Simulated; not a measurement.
# HfB3: a trial structure relaxed, part 2 of 3

Where does HfB3 go from the start given, Li3N type (P6/mmm, No. 191)?

DFT PBE, scalar-relativistic, plane waves, PAW. The steps go on from the part before.

### Step 4. The relaxation (candidate A)

Contents of input.yaml:

```yaml
crystal:
  lattice:
    - [3.9971029915, 0.0, 0.0]
    - [-1.9985514957, 3.4615927322, 0.0]
    - [0.0, 0.0, 4.7042161287]
  atoms:
    - { symbol: Hf, position: [0.0, 0.0, 0.0] }
    - { symbol: B, position: [0.0, 0.0, 0.5] }
    - { symbol: B, position: [0.3333333333, 0.6666666667, 0.0] }
    - { symbol: B, position: [0.6666666667, 0.3333333333, 0.0] }
basis:
  ecutwfc: 420
kpoints:
  mp_grid: { grid: [12, 12, 10] }
hamiltonian:
  xc: pbe
scf:
  occupations: { method: gaussian, width: 0.1 }
output:
  forces: true
  stress: true
  eigenvalues: true
relax:
  adjacent_minimum: "off"
  f_tol: 0.01
  max_steps: 80
  cell: { stress_tol: 0.05 }
```

Run with:

```sh
$ dft run input.yaml --threads 1 --pin off --max-ram 2560MiB --backend cpu --events-out ev --progress --plain --runs-dir out
```

The program printed:

```text
Warning: RAYON_NUM_THREADS=1 ignored (pool sized by the plan → 1); use --threads N
Engine: dft, x86_64-unknown-linux-gnu
Pseudopotentials: kind: paw
Pseudopotential: Hf, paw, valence charge 26, recommended cutoff 420 eV (normal), Hf.paw
Pseudopotential: B, paw, valence charge 3, recommended cutoff 420 eV (normal), B.paw
Functional definition: PBE
  parameter kappa = 0.804
  parameter beta = 0.06672455060314922
  exchange = pbe_x(kappa = kappa, mu = beta*pi^2/3)
  correlation = pbe_c(beta = beta)
Crystal: 4 atoms, lattice volume = 65.089 Å³
Basis set: ecut = 420 eV, 1287 PW (Γ), exchange–correlation on 54×54×64 points (8 copies of the dense FFT grid, shifted against one another)
Bands: 22, of which v1, the nominal top of the filled ones, is band 18 counted from 1 (17 counted from 0)
Symmetry: 24 space group operations
Space group: P6/mmm (ITA 191), of the structure as read, at distance tolerance 4.0e-5 Å
k-points: 114 of 1440
Non-local potential: Hf, projectors of the file, l = 0: 3, l = 1: 2, l = 2: 2, l = 3: 3
Non-local potential: B, projectors of the file, l = 0: 2, l = 1: 2, l = 2: 1
PAW form: soft (Blöchl's): semilocal exchange-correlation on the pseudo side does not see the compensation charge
PAW one-centre angular grid: Hf, 590 points (default); XC on 64 Gauss nodes
PAW one-centre angular grid: B, 110 points (default); XC on 64 Gauss nodes
Initial density: superposition of atomic densities (neutral atoms: chi_scale 0, normalization atom), corrected by the library's trained network
Initial wavefunctions: pseudopotential atomic-orbital guess
Functional: x = pbe(κ = 0.804, μ = 0.2195149727645171), c = pbe(β = 0.06672455060314922)
SCF iter   1: F=—  HF=-16182.096869 eV  |F-HF|=—  |Δ(HF+E_count)|=         —  Δρ=6.63e-3  dr2=2.68e-2  ethr=1.77e-3  ⟨swp⟩=4.5  Hψ=9495  notcnv=0
preconditioner: auto → LDOS  [metal: Δε(μ)=0.006 eV  Ē_g=9.309 eV  σ=0.100 eV  W_gap=0.03  n_scr=20 (ndim 8)  ℏωp=23.9 eV  f_vac=0.024  D(μ)=3.95/eV (n_scr^D=40)  β→1.0]
SCF iter   2: F=—  HF=-16182.096734 eV  |F-HF|=—  |Δ(HF+E_count)|=   1.35e-4  Δρ=1.40e-3  dr2=1.12e-3  ethr=7.66e-5  ⟨swp⟩=2.0  Hψ=4202  notcnv=0  defer=2
SCF iter   3: F=—  HF=-16182.097417 eV  |F-HF|=—  |Δ(HF+E_count)|=   6.83e-4  Δρ=6.27e-4  dr2=2.40e-4  ethr=3.20e-6  ⟨swp⟩=2.0  Hψ=4476  notcnv=0  defer=2
SCF iter   4: F=—  HF=-16182.097454 eV  |F-HF|=—  |Δ(HF+E_count)|=   3.74e-5  Δρ=4.29e-4  dr2=1.65e-4  ethr=6.85e-7  ⟨swp⟩=2.0  Hψ=4469  notcnv=0  defer=2
SCF iter   5: F=—  HF=-16182.097362 eV  |F-HF|=—  |Δ(HF+E_count)|=   9.23e-5  Δρ=1.94e-4  dr2=3.80e-5  ethr=4.72e-7  ⟨swp⟩=2.1  Hψ=4207  notcnv=0  defer=2
SCF iter   6: F=—  HF=-16182.097353 eV  |F-HF|=—  |Δ(HF+E_count)|=   8.91e-6  Δρ=7.00e-5  dr2=4.61e-6  ethr=1.09e-7  ⟨swp⟩=2.1  Hψ=4325  notcnv=0  defer=2
SCF iter   7: F=—  HF=-16182.097352 eV  |F-HF|=—  |Δ(HF+E_count)|=   9.75e-7  Δρ=1.51e-5  dr2=1.96e-7  ethr=1.32e-8  ⟨swp⟩=2.0  Hψ=4137  notcnv=0  defer=2
SCF iter   8: F=-16182.097352 eV  HF=-16182.097352 eV  |F-HF|=3.67e-10  |Δ(HF+E_count)|=   2.54e-8  Δρ=2.46e-6  dr2=4.75e-9  ethr=2.86e-10  ⟨swp⟩=5.7  Hψ=10284  notcnv=0
SCF 1 converged in 8 iterations: F = -16182.097352 eV  dr2 = 4.75e-9
relax step   1: F+E_penalty+E_count = -16182.09735214 eV  Δ(F+E_penalty+E_count) = +0.000e0 eV  max|allowed force component| = 1.850e-16 eV/Å  Δτ_max = 0.0000 Å  P = -0.951 GPa  Ω = 65.089 Å³  (8 SCF iters, dr2 threshold 1.00e-7 eV, accepted)
Crystal: 4 atoms, lattice volume = 64.003 Å³
Initial density: handed on by an earlier stage of this run
Initial wavefunctions: those handed on with the density
iter 1 solved again at ethr=4.28e-5 eV; its pass at ethr=3.10e-3 eV (dr2=1.50e-2 eV) is discarded
SCF iter   1: F=—  HF=-16182.108726 eV  |F-HF|=—  |Δ(HF+E_count)|=         —  Δρ=2.98e-3  dr2=1.51e-2  ethr=4.28e-5  ⟨swp⟩=1.1  Hψ=14384  notcnv=0
preconditioner: auto → LDOS  [metal: Δε(μ)=0.004 eV  Ē_g=9.359 eV  σ=0.100 eV  W_gap=0.02  n_scr=20 (ndim 8)  ℏωp=24.1 eV  f_vac=0.049  D(μ)=4.04/eV (n_scr^D=40)  β→1.0]
SCF iter   2: F=—  HF=-16182.106767 eV  |F-HF|=—  |Δ(HF+E_count)|=   1.96e-3  Δρ=1.10e-3  dr2=5.84e-4  ethr=4.28e-5  ⟨swp⟩=1.5  Hψ=2580  notcnv=0
SCF iter   3: F=—  HF=-16182.106793 eV  |F-HF|=—  |Δ(HF+E_count)|=   2.59e-5  Δρ=5.50e-4  dr2=2.03e-4  ethr=1.67e-6  ⟨swp⟩=2.0  Hψ=4457  notcnv=0
SCF iter   4: F=—  HF=-16182.106659 eV  |F-HF|=—  |Δ(HF+E_count)|=   1.33e-4  Δρ=3.06e-4  dr2=1.09e-4  ethr=5.81e-7  ⟨swp⟩=2.0  Hψ=4245  notcnv=0
SCF iter   5: F=—  HF=-16182.106637 eV  |F-HF|=—  |Δ(HF+E_count)|=   2.21e-5  Δρ=1.35e-4  dr2=2.13e-5  ethr=3.13e-7  ⟨swp⟩=1.8  Hψ=3193  notcnv=0
SCF iter   6: F=—  HF=-16182.106634 eV  |F-HF|=—  |Δ(HF+E_count)|=   3.71e-6  Δρ=3.99e-5  dr2=1.49e-6  ethr=6.08e-8  ⟨swp⟩=2.0  Hψ=3060  notcnv=0
SCF iter   7: F=-16182.106633 eV  HF=-16182.106633 eV  |F-HF|=1.16e-8  |Δ(HF+E_count)|=   3.82e-7  Δρ=6.24e-6  dr2=2.68e-8  ethr=1.14e-9  ⟨swp⟩=5.8  Hψ=11914  notcnv=0
SCF 2 converged in 7 iterations: F = -16182.106633 eV  dr2 = 2.68e-8
relax step   2: F+E_penalty+E_count = -16182.10663326 eV  Δ(F+E_penalty+E_count) = -9.281e-3 eV  max|allowed force component| = 9.252e-17 eV/Å  Δτ_max = 0.0000 Å  P = -0.050 GPa  Ω = 64.003 Å³  energy of the carried Pulay correction = +6.725e-4 eV  (7 SCF iters, dr2 threshold 4.00e-7 eV, accepted)
Crystal: 4 atoms, lattice volume = 63.913 Å³
iter 1 solved again at ethr=1.52e-6 eV; its pass at ethr=3.10e-3 eV (dr2=5.32e-4 eV) is discarded
SCF iter   1: F=—  HF=-16182.106877 eV  |F-HF|=—  |Δ(HF+E_count)|=         —  Δρ=5.36e-4  dr2=5.54e-4  ethr=1.52e-6  ⟨swp⟩=2.0  Hψ=13821  notcnv=0
preconditioner: auto → LDOS  [metal: Δε(μ)=0.004 eV  Ē_g=9.351 eV  σ=0.100 eV  W_gap=0.02  n_scr=20 (ndim 8)  ℏωp=24.1 eV  f_vac=0.054  D(μ)=3.92/eV (n_scr^D=40)  β→1.0]
SCF iter   2: F=—  HF=-16182.106809 eV  |F-HF|=—  |Δ(HF+E_count)|=   6.77e-5  Δρ=1.75e-4  dr2=1.20e-5  ethr=1.52e-6  ⟨swp⟩=1.5  Hψ=2578  notcnv=0
SCF iter   3: F=—  HF=-16182.106805 eV  |F-HF|=—  |Δ(HF+E_count)|=   4.22e-6  Δρ=6.60e-5  dr2=4.67e-6  ethr=3.42e-8  ⟨swp⟩=2.0  Hψ=4494  notcnv=0
SCF iter   4: F=—  HF=-16182.106804 eV  |F-HF|=—  |Δ(HF+E_count)|=   3.04e-7  Δρ=3.56e-5  dr2=1.62e-6  ethr=1.33e-8  ⟨swp⟩=2.0  Hψ=3306  notcnv=0
SCF iter   5: F=—  HF=-16182.106804 eV  |F-HF|=—  |Δ(HF+E_count)|=   5.75e-7  Δρ=1.46e-5  dr2=2.15e-7  ethr=4.63e-9  ⟨swp⟩=2.0  Hψ=3807  notcnv=0
SCF iter   6: F=-16182.106804 eV  HF=-16182.106804 eV  |F-HF|=1.23e-8  |Δ(HF+E_count)|=   2.24e-8  Δρ=4.65e-6  dr2=1.75e-8  ethr=5.67e-10  ⟨swp⟩=4.0  Hψ=8772  notcnv=0
SCF 3 converged in 6 iterations: F = -16182.106804 eV  dr2 = 1.75e-8
relax step   3: F+E_penalty+E_count = -16182.10680389 eV  Δ(F+E_penalty+E_count) = -1.706e-4 eV  max|allowed force component| = 1.388e-16 eV/Å  Δτ_max = 0.0000 Å  P = +0.002 GPa  Ω = 63.913 Å³  energy of the carried Pulay correction = +7.285e-4 eV  (6 SCF iters, dr2 threshold 1.99e-7 eV, accepted)
Initial wavefunctions: pseudopotential atomic-orbital guess (no wavefunctions were taken with the density)
iter 1 solved again at ethr=9.39e-8 eV; its pass at ethr=3.10e-3 eV (dr2=3.29e-5 eV) is discarded
SCF iter   1: F=—  HF=-16182.106147 eV  |F-HF|=—  |Δ(HF+E_count)|=         —  Δρ=3.15e-5  dr2=9.21e-8  ethr=9.39e-8  ⟨swp⟩=3.5  Hψ=17411  notcnv=0
preconditioner: auto → LDOS  [metal: Δε(μ)=0.008 eV  Ē_g=9.353 eV  σ=0.100 eV  W_gap=0.04  n_scr=20 (ndim 8)  ℏωp=24.1 eV  f_vac=0.055  D(μ)=3.91/eV (n_scr^D=40)  β→1.0]
SCF iter   2: F=—  HF=-16182.106148 eV  |F-HF|=—  |Δ(HF+E_count)|=   3.72e-7  Δρ=1.67e-5  dr2=1.25e-7  ethr=2.63e-10  ⟨swp⟩=3.0  Hψ=5704  notcnv=0
SCF iter   3: F=—  HF=-16182.106147 eV  |F-HF|=—  |Δ(HF+E_count)|=   2.44e-7  Δρ=4.41e-6  dr2=1.28e-8  ethr=2.63e-10  ⟨swp⟩=3.1  Hψ=5232  notcnv=0
SCF iter   4: F=—  HF=-16182.106147 eV  |F-HF|=—  |Δ(HF+E_count)|=   9.60e-9  Δρ=6.90e-7  dr2=5.23e-10  ethr=3.65e-11  ⟨swp⟩=2.0  Hψ=4476  notcnv=0
SCF iter   5: F=—  HF=-16182.106147 eV  |F-HF|=—  |Δ(HF+E_count)|=  1.15e-10  Δρ=2.71e-7  dr2=6.77e-11  ethr=1.49e-12  ⟨swp⟩=2.0  Hψ=4041  notcnv=0
SCF iter   6: F=-16182.106147 eV  HF=-16182.106147 eV  |F-HF|=3.64e-12  |Δ(HF+E_count)|=  9.09e-12  Δρ=7.55e-8  dr2=5.17e-12  ethr=1.00e-12  ⟨swp⟩=4.0  Hψ=8800  notcnv=0
SCF 4 converged in 6 iterations: F = -16182.106147 eV  dr2 = 5.17e-12
relax step   4: F+E_penalty+E_count = -16182.10614741 eV  Δ(F+E_penalty+E_count) = +6.565e-4 eV  max|allowed force component| = 1.388e-16 eV/Å  Δτ_max = 0.0000 Å  P = -0.008 GPa  Ω = 63.913 Å³  stress off target by 1.40e-2 GPa  SCF on the basis re-selected at this cell (its energy is not comparable with the rows above)  (6 SCF iters)
basis re-selected at this cell: Δ(F+E_penalty+E_count) = +6.565e-4 eV, ΔP = -0.011 GPa vs the last step (what re-selecting the basis moved, of the pressure what is left beyond the Pulay correction that the steps carried, after the strain that the cell walked since its last selection, with what the two solves' SCF thresholds leave and, on support functions, any second-order correction that the steps lacked; it is no measure of the basis error at this ecutwfc). This SCF's stress stands 1.40e-2 GPa from its target on what of the cell is left free (relax.cell.stress_tol is 5.00e-2 GPa) and its largest allowed force component is 1.39e-16 eV/Å (relax.f_tol is 1.00e-2 eV/Å): within both
SCF converged after 6 iterations
Free energy (F): -16182.106147 eV
Harris-Foulkes:  -16182.106147 eV  (|F-HF|=3.64e-12)
Internal energy: -16182.086623 eV  (E = F + TS)
E sigma→0 (E₀):  -16182.096385 eV
Entropy (-TS):   -0.019525 eV (-4.881 meV/atom)
Fermi energy:    8.757042 eV
--- Per-component energies (eV) ---
  E_band       = -204.347419
  E_kinetic    = 550.056422
  E_local      = -7675.214735  (includes V_loc(G=0)·N_el)
  E_nonlocal   = -1201.312195
  E_hartree    = 3542.753487
  E_xc         = -389.776242
  E_vxc        = -371.756450  (∫ρ·V_xc dr)
  E_paw        = -7165.751659  (= ΣΔE_a)
  E_vpaw       = 1408.372669  (= ΣTr[D̂ρ^β])
  E_aug_tail   = -0.000006  (compensation charges beyond the density's cutoff)
  E_ewald      = -3842.841695
  E_smearing   = -0.019525  (= −TS)
  E_closure    = 0.000000  (closes the sum)
  Σ components = -16182.106147   (vs F -16182.106147, Δ=0.00e0)
--- Forces (eV/Å), atoms counted from 1 ---
  atom   1  Hf     0.00000000    -0.00000000     0.00000000
  atom   2  B      0.00000000     0.00000000     0.00000000
  atom   3  B     -0.00000000     0.00000000    -0.00000000
  atom   4  B      0.00000000    -0.00000000     0.00000000
  max |Σ_I F_I| component: 3.70e-17 eV/Å
--- Stress (GPa, compression-positive) ---
       -0.014049       0.000000       0.000000
        0.000000      -0.014049      -0.000000
        0.000000      -0.000000       0.002963
  P = ⅓ Tr σ = -0.0084 GPa (-0.084 kbar)
--- Band table (eV; the first three rows and the last of 114) ---
  k-point 0: bands = ["-52.2982", "-21.2283", "-21.2283", "-20.9602", "-2.4082", "-2.3511", "-2.3043", "-2.3043", "-2.2699", "-2.2680", "-2.2680", "-1.6232", "2.8151", "4.3323", "4.3323", "6.5314", "8.2907", "10.4790", "10.4790", "11.4462", "11.4462", "11.8177"]
  k-point 1: bands = ["-52.2983", "-21.2282", "-21.2282", "-20.9605", "-2.4082", "-2.3511", "-2.3043", "-2.3043", "-2.2703", "-2.2677", "-2.2677", "-1.5959", "2.8155", "4.3356", "4.3356", "6.5143", "8.2994", "10.1843", "10.1843", "11.4141", "11.7726", "11.7726"]
  k-point 2: bands = ["-52.2983", "-21.2280", "-21.2280", "-20.9614", "-2.4082", "-2.3511", "-2.3044", "-2.3044", "-2.2711", "-2.2670", "-2.2670", "-1.5229", "2.8136", "4.3437", "4.3437", "6.4832", "8.3221", "9.7362", "9.7362", "10.5892", "12.2599", "12.2599"]
  k-point 113: bands = ["-52.2962", "-21.3027", "-21.3027", "-20.9516", "-2.3854", "-2.3777", "-2.3042", "-2.3042", "-2.2796", "-2.2796", "-2.2656", "2.1750", "2.1750", "3.9180", "4.3591", "6.0503", "6.0503", "6.7909", "9.5424", "9.5424", "12.2541", "12.2541"]
--- Relaxed structure (3 steps of the walk, 3 accepted, 1 SCFs on fresh bases) ---
  F+E_penalty+E_count = -16182.10614741 eV   max|allowed force component| = 1.388e-16 eV/Å   (the final SCF, on the basis selected at the relaxed cell)
  cell:  # Å, volume = 63.9131 Å³
    - [3.9956163362797352, -2.8856790147572097e-11, 2.3921751729539384e-34]
    - [-1.997808168114877, 3.4603052510087853, -2.2930150042116175e-35]
    - [2.7215207497489376e-34, 1.3138376033270732e-34, 4.622656239300617]
  atoms:
    - { symbol: Hf, position: [6.313431268795731e-35, 2.8977658324500896e-37, 8.97864171771555e-36] }
    - { symbol: B, position: [-9.518841983488691e-35, 2.6949222192027535e-35, 0.5000000000000001] }
    - { symbol: B, position: [0.33333333333333337, 0.6666666666666667, 2.84010608998382e-35] }
    - { symbol: B, position: [0.6666666666666667, 0.33333333333333326, 2.669520643183122e-35] }
```

It took 26 s on 1 thread of Intel Xeon Platinum 8375C at 2.90GHz (Ice Lake), shared host; peak memory 0.47 GiB.

The steps of the relaxation:

```
step  energy from step 1 (eV/cell)  largest force component (eV/Å)  pressure (GPa)  volume (Å³)
   1                        0.0000                          0.0000           -0.95        65.09
   2                       -0.0093                          0.0000           -0.05        64.00
   3                       -0.0095                          0.0000            0.00        63.91
   4                       -0.0088                          0.0000           -0.01        63.91
```

Step 1 is the start. Step 4 repeats the geometry before it on a plane-wave basis chosen anew for that cell, so its energy need not be comparable with the rows above.

|  | before | after | change |
| --- | --- | --- | --- |
| a (Å) | 3.997 | 3.996 | 0.0 % |
| b (Å) | 3.997 | 3.996 | 0.0 % |
| c (Å) | 4.704 | 4.623 | -1.7 % |
| volume (Å³/atom) | 16.27 | 15.98 | -1.8 % |
| shortest distance (Å) | 2.308 | 2.307 | 0.0 % |
| space group (0.01 Å) | P6/mmm | P6/mmm | same |

The run keeps the 24 symmetry operations of the start, so it could not have lowered the symmetry.

### Step 5. Changing settings: starting moments, xc_grid 2, spin_polarized true

Contents of input.yaml:

```yaml
crystal:
  lattice:
    - [3.9956163363, 0.0, 0.0]
    - [-1.9978081681, 3.460305251, 0.0]
    - [0.0, 0.0, 4.6226562393]
  atoms:
    - { symbol: Hf, position: [0.0, 0.0, 0.0], spin: 1.0 }
    - { symbol: B, position: [0.0, 0.0, 0.5], spin: 2.0 }
    - { symbol: B, position: [0.3333333333, 0.6666666667, 0.0], spin: 3.0 }
    - { symbol: B, position: [0.6666666667, 0.3333333333, 0.0], spin: 1.0 }
basis:
  ecutwfc: 420
  xc_grid: 2
kpoints:
  mp_grid: { grid: [12, 12, 10] }
hamiltonian:
  xc: pbe
scf:
  occupations: { method: gaussian, width: 0.1 }
output:
  forces: true
  eigenvalues: true
  stress: true
magnetization:
  spin_polarized: true
```

Run with:

```sh
$ dft run input.yaml --threads 1 --pin off --max-ram 2560MiB --backend cpu --events-out ev --progress --plain --runs-dir out
```

The program printed (excerpt; [...] marks lines left out):

```text
Warning: where an SCF of this run starts from atoms to list the orders of its open shells, B (site 1, from 0) starts with 1.00 μB on its 2p shell, in the place of the 2.00 μB that the deck gives it: its open shells can hold no more by Hund's first rule. To start from spheres of the given [...]
Warning: RAYON_NUM_THREADS=1 ignored (pool sized by the plan → 1); use --threads N
[...]
[... 4 set-up lines as earlier in the session ...]
[...]
Crystal: 4 atoms, lattice volume = 63.913 Å³
[...]
WARN: the starting moments were not kept: the SCF closed with an absolute magnetisation of 1.3e-5 μB, where they sum to 7 μB in size (4 sites). That is at most 0.1 of that sum. Measured as dr2_m measures the in/out step, that magnetisation stands 1.5e-11 eV from none, at or under the [...]
Free energy (F): -16182.106147 eV
[...]
E sigma→0 (E₀):  -16182.096385 eV
Entropy (-TS):   -0.019525 eV (-4.881 meV/atom)
Fermi energy:    8.757045 eV
[...]
--- Forces (eV/Å), atoms counted from 1 ---
  atom   1  Hf     0.00000000     0.00000000    -0.00000000
  atom   2  B     -0.00000000    -0.00000000     0.00000000
  atom   3  B     -0.00000000     0.00000000    -0.00000000
  atom   4  B      0.00000000     0.00000000     0.00000000
[...]
--- Stress (GPa, compression-positive) ---
       -0.013950      -0.000000      -0.000000
       -0.000000      -0.013950      -0.000000
       -0.000000      -0.000000       0.002830
  P = ⅓ Tr σ = -0.0084 GPa (-0.084 kbar)
--- Band table (eV; the first three rows and the last of 228) ---
[... band rows left out ...]
[...]
```

It took 37 s on 1 thread of Intel Xeon Platinum 8375C at 2.90GHz (Ice Lake), shared host; peak memory 0.66 GiB.

```tsv
run	ending	energy change	pressure (GPa)	gap (eV)	force (eV/Å)	cycles	time
step 4	converged	0	0.0	0.00	0.00	-	26 s
variant	converged	0.0 meV/atom	0.0	0.00	0.00	15	37 s
```

With the changed spin polarisation the energy stays within 0.5 meV/atom: no moment survives, so both runs end on the same non-magnetic state.

### Step 6. Stability test: the unmoved cell on a coarse mesh (candidate A)

Contents of input.yaml:

```yaml
crystal:
  lattice:
    - [-1.9978081681, 3.460305251, 0.0]
    - [0.0, 0.0, 4.6226562393]
    - [5.9934245044, 3.460305251, 0.0]
  atoms:
    - { symbol: Hf, position: [1.0, 0.0, 0.0] }
    - { symbol: Hf, position: [0.5, 0.0, 0.5] }
    - { symbol: B, position: [0.5, 0.5, 0.5] }
    - { symbol: B, position: [0.0, 0.5, 1.0] }
    - { symbol: B, position: [0.5, 0.0, 0.1666666667] }
    - { symbol: B, position: [0.0, 0.0, 0.6666666667] }
    - { symbol: B, position: [1.0, 0.0, 0.3333333333] }
    - { symbol: B, position: [0.5, 0.0, 0.8333333333] }
basis:
  ecutwfc: 420
kpoints:
  mp_grid: { grid: [6, 6, 4] }
hamiltonian:
  xc: pbe
scf:
  occupations: { method: gaussian, width: 0.1 }
output:
  forces: true
  stress: true
  eigenvalues: true
```

Run with:

```sh
$ dft run input.yaml --threads 1 --pin off --max-ram 2560MiB --backend cpu --events-out ev --progress --plain --runs-dir out
```

The program printed (excerpt; [...] marks lines left out):

```text
[...]
SCF converged after 7 iterations
Free energy (F): -32364.240732 eV
[...]
E sigma→0 (E₀):  -32364.228019 eV
Entropy (-TS):   -0.025425 eV (-3.178 meV/atom)
Fermi energy:    8.794614 eV
[...]
--- Forces (eV/Å), atoms counted from 1 ---
  atom   1  Hf    -0.00000000     0.00000000    -0.00000000
  atom   2  Hf    -0.00000000     0.00000000     0.00000000
  atom   3  B     -0.00000000     0.00000000     0.00000000
[...]
  atom   5  B     -0.03406419    -0.01966697    -0.00000000
  atom   6  B     -0.03406419    -0.01966697    -0.00000000
  atom   7  B      0.03406419     0.01966697     0.00000000
  atom   8  B      0.03406419     0.01966697     0.00000000
[...]
--- Stress (GPa, compression-positive) ---
       -1.246020      -0.174538       0.000000
       -0.174538      -1.044481      -0.000000
        0.000000      -0.000000       0.024984
  P = ⅓ Tr σ = -0.7552 GPa (-7.552 kbar)
--- Band table (eV; the first three rows and the last of 48) ---
[...]
```

Run time: 10 s. Hardware: 1 thread of Intel Xeon Platinum 8375C at 2.90GHz (Ice Lake), shared host; peak memory 0.54 GiB.

The cell is 2 times the relaxed one, so that distortions of longer period can show.

(Continued in part 3 of 3.)
